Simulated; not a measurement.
# Cl3GeHO: energies of removing a hydrogen from a Python script

Wanted for Cl3GeHO: energies of removing a hydrogen.

Program: an electronic-structure code through its Python package. Level of theory: r2SCAN+D4/def2-SVPD. These are calculated values, not measurements.

### 1 Starting point

Bond lengths: O1–Ge2 1.752 Å, Ge2–Cl3 2.135 Å, Ge2–Cl4 2.127 Å, Ge2–Cl5 2.172 Å, O1–H6 0.947 Å. Angles: O1–Ge2–Cl3 107.6°, O1–Ge2–Cl4 111.9°, O1–Ge2–Cl5 111.1°, Cl3–Ge2–Cl4 108.1°, Cl3–Ge2–Cl5 109.7°, Cl4–Ge2–Cl5 108.4°, Ge2–O1–H6 108.9°.

No structure file is read: the coordinates are typed or built in the script.

### 2 The script

File run_bde.py:

```python
import dft


def energy(molecule, charge=0, unpaired=0):
    calc = molecule.calculation().basis(gaussian="def2-SVPD").functional("r2scan", dispersion="d4")
    if charge:
        calc = calc.charge(charge)
    if unpaired:
        calc = calc.spin("collinear", total=unpaired)
    report = calc.run(threads=1).report
    if report["published_state_doubts"]:
        print("  doubts:", report["published_state_doubts"])
    return report["free_energy_ev"]

def without(molecule, index):
    rest = dft.Crystal.molecule()
    for i, site in enumerate(molecule.cartesian_sites):
        if i != index:
            rest = rest.atom(site.symbol, site.position_ang)
    return rest

geometry_ang = [
    ("O", [-0.9571, 0.5067, 1.0111]),
    ("Ge", [0.1901, 0.0692, -0.2393]),
    ("Cl", [1.8435, -0.8942, 0.7078]),
    ("Cl", [-0.6493, -1.2881, -1.6451]),
    ("Cl", [0.8835, 1.8252, -1.3128]),
    ("H", [-1.2687, -0.2828, 1.4322]),
]
mol = dft.Crystal.molecule()
for symbol, xyz in geometry_ang:
    mol = mol.atom(symbol, xyz)

whole = energy(mol, 0)
hydrogen = energy(dft.Crystal.molecule().atom("H", (0, 0, 0)), 0, 1)
print(f"E(molecule) = {whole:.5f} eV, E(H) = {hydrogen:.5f} eV")
for index in [5]:
    radical = energy(without(mol, index), 0, 1)
    print(f"H{index}: homolysis {(radical + hydrogen - whole):.3f} eV")
    anion = energy(without(mol, index), -1)
    print(f"H{index}: loss of a proton {(anion - whole):.3f} eV")
```

### 3 The calls as engine input

The engine receives this input (first run):

```yaml
crystal:
  periodic: [false, false, false]
  atoms:
    - { symbol: O, position_ang: [-0.9571, 0.5067, 1.0111] }
    - { symbol: Ge, position_ang: [0.1901, 0.0692, -0.2393] }
    - { symbol: Cl, position_ang: [1.8435, -0.8942, 0.7078] }
    - { symbol: Cl, position_ang: [-0.6493, -1.2881, -1.6451] }
    - { symbol: Cl, position_ang: [0.8835, 1.8252, -1.3128] }
    - { symbol: H, position_ang: [-1.2687, -0.2828, 1.4322] }
basis:
  gaussian:
    orbitals: def2-SVPD
hamiltonian:
  xc: r2scan
  dispersion: d4
```

### 4 The run

On the command line:

```bash
$ python run_bde.py
```

Standard output:

```text
E(molecule) = -96130.67234 eV, E(H) = -13.58417 eV
H5: homolysis 5.315 eV
H5: loss of a proton 14.759 eV
```

Wall time 3 min (1 thread of Arm Neoverse V2, shared host); peak memory 0.52 GiB.

### 5 What changed from run to run

The engine's inputs for the other runs:

Run 2, against run 1:

```diff
@@ -4,6 +4 @@
-    - { symbol: O, position_ang: [-0.9571, 0.5067, 1.0111] }
-    - { symbol: Ge, position_ang: [0.1901, 0.0692, -0.2393] }
-    - { symbol: Cl, position_ang: [1.8435, -0.8942, 0.7078] }
-    - { symbol: Cl, position_ang: [-0.6493, -1.2881, -1.6451] }
-    - { symbol: Cl, position_ang: [0.8835, 1.8252, -1.3128] }
-    - { symbol: H, position_ang: [-1.2687, -0.2828, 1.4322] }
+    - { symbol: H, position_ang: [0.0, 0.0, 0.0] }
@@ -15,0 +11,3 @@
+magnetization:
+  spin_polarized: true
+  initial_magnetization: 1.0
```

Run 3, against run 1:

```diff
@@ -9 +8,0 @@
-    - { symbol: H, position_ang: [-1.2687, -0.2828, 1.4322] }
@@ -15,0 +15,3 @@
+magnetization:
+  spin_polarized: true
+  initial_magnetization: 1.0
```

Run 4, against run 1:

```diff
@@ -9 +8,0 @@
-    - { symbol: H, position_ang: [-1.2687, -0.2828, 1.4322] }
@@ -15,0 +15 @@
+total_charge: -1.0
```

### 6 What the script built

Run 4 starts from these 5 atoms:

```xyz
5

O    -0.957    0.507    1.011
Ge    0.190    0.069   -0.239
Cl    1.843   -0.894    0.708
Cl   -0.649   -1.288   -1.645
Cl    0.883    1.825   -1.313
```

### 7 The runs side by side

One row for each of the 4 runs:

```csv
run,system,unpaired or total moment,energy (eV),<S²>,SCF cycles,CPU time (s)
1,Cl3GeHO,not set,-96130.6723,0.00,18,15
2,H,1,-13.5842,0.75,5,0.25
3,Cl3GeO,1,-96111.7730,0.76,75,150
4,"Cl3GeO, charge -1",not set,-96115.9136,0.00,19,13
```

Totals carry meaning only in balanced differences at one level of theory.

### 8 Results

| quantity | value |
| --- | --- |
| weakest bond to hydrogen among those tried (homolysis) | H5 (counted from 0), 5.315 eV |
| easiest loss of a proton among those tried | H5, 14.759 eV |
| runs compared | 4 |

In words: The fragments aren't relaxed and zero-point energy is left out, so these aren't bond dissociation enthalpies. Losing a bare proton in the gas phase costs far more than homolysis, as charges must be parted. All 4 runs converged (5 to 75 cycles). The geometry is a force-field or estimated start, not a minimum of this method, and the basis set is short of its limit. All parts are taken at fixed geometry, without zero-point energy.
